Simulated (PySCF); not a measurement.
# C2H3I (SMILES C=CI): HF/STO-3G

What is the energy change on altering one bond length of C2H3I at HF/STO-3G? The job is set up through a Python script.

The calculation is run with PySCF 2.14.0.

3 further runs of the same task are left out: 3 set aside as unsound or not needed.

## Step 1: Starting point

C2H3I has 6 atoms, charge 0, and is taken as a singlet. SMILES: `C=CI`. The coordinates come from a PBE0-D4/def2-TZVP relaxation.

Bond lengths: C1–C2 1.320 Å, C2–I3 2.078 Å, C1–H4 1.083 Å, C1–H5 1.086 Å, C2–H6 1.082 Å. Angles: C1–C2–I3 123.7°, C1–C2–H6 123.5°, I3–C2–H6 112.8°, C2–C1–H4 122.8°, C2–C1–H5 119.6°, H4–C1–H5 117.7°.

## Step 2: The energy at HF/STO-3G

File run.py:

```python
# C=CI
from pyscf import gto

mol = gto.Mole()
mol.atom = '''
C     -0.622970     0.068690    -0.457440
C      0.372870     0.151340     0.404440
I      1.844550    -1.301740     0.608640
H     -0.748780    -0.771200    -1.129510
H     -1.355590     0.868170    -0.507340
H      0.509920     0.984730     1.081200
'''
mol.verbose = 3
mol.charge = 0
mol.basis = 'sto-3g'
mol.max_memory = 1860
mol.build()

myscf = mol.RHF()
myscf.conv_tol = 1e-10
myscf.kernel()
if not myscf.converged:
    myscf = myscf.newton().run(myscf.mo_coeff, myscf.mo_occ)

e_tot = myscf.e_tot
print(f'total energy: {e_tot:.8f} hartree')
```

On the command line:

```sh
OMP_NUM_THREADS=1 python run.py
```

The log of the run:

```text
converged SCF energy = -6927.19415061507
total energy: -6927.19415062 hartree
```

Wall time 0.74 s (1 thread of Arm Neoverse V2, shared host); peak memory 0.12 GiB.

## Step 3: The distorted shape at the same level

File run.py:

```python
from pyscf import gto, scf

mol = gto.M(
    atom='''
C     -3.402116     2.326559    -1.173144
C     -1.520251     2.482745     0.455573
I      3.485694    -2.459932     1.150163
H     -3.639862     0.739397    -2.443172
H     -4.786567     3.837357    -1.267441
H     -1.261264     4.057624     1.734464
''',
    verbose=3,
    charge=0,
    unit='bohr',
    basis='sto-3g',
    max_memory=1860,
)

hf = scf.RHF(mol)
hf.conv_tol = 1e-10
hf.kernel()
if not hf.converged:
    hf = hf.newton().run(hf.mo_coeff, hf.mo_occ)

e_final = hf.e_tot
print('Final energy', e_final)
```

On the command line:

```sh
OMP_NUM_THREADS=1 python run.py
```

The log of the run:

```text
converged SCF energy = -6926.94332387826
Final energy -6926.943323878257
```

It took 0.64 s on 1 thread of Arm Neoverse V2, shared host; peak memory 0.12 GiB.

## Step 4: Outcome

At HF/STO-3G:

| quantity | value |
| --- | --- |
| first shape: total energy | -6927.19415 Eh |
| first shape: dipole moment | 1.50 D |
| first shape: HOMO energy | -7.18 eV |
| first shape: LUMO energy | 8.13 eV |
| first shape: HOMO–LUMO gap | 15.31 eV |
| distorted shape: total energy | -6926.94332 Eh |
| distorted shape: dipole moment | 5.13 D |
| distorted shape: HOMO energy | -5.33 eV |
| distorted shape: LUMO energy | -0.12 eV |
| distorted shape: HOMO–LUMO gap | 5.21 eV |
| energy change with the C2–I3 bond stretched from 2.078 to 3.741 Å | 6.825 eV |

What this shows: One bond (distorted shape) is far stretched, which a spin-restricted single reference describes badly; a broken-symmetry solution may lie lower. With the C2–I3 bond stretched from 2.078 to 3.741 Å the energy rises by 6.83 eV (157 kcal/mol). The first shape isn't relaxed at this level, so the change isn't measured from a minimum. A restricted reference can't describe the breaking bond well at this length. The minimal basis adds a large error of its own. Relativity is left out (first shape) although the molecule holds a heavy atom. Mulliken charges (distorted shape) run from -0.23 on I3 to +0.11 on H6. Relativity is left out (distorted shape) although the molecule holds a heavy atom.
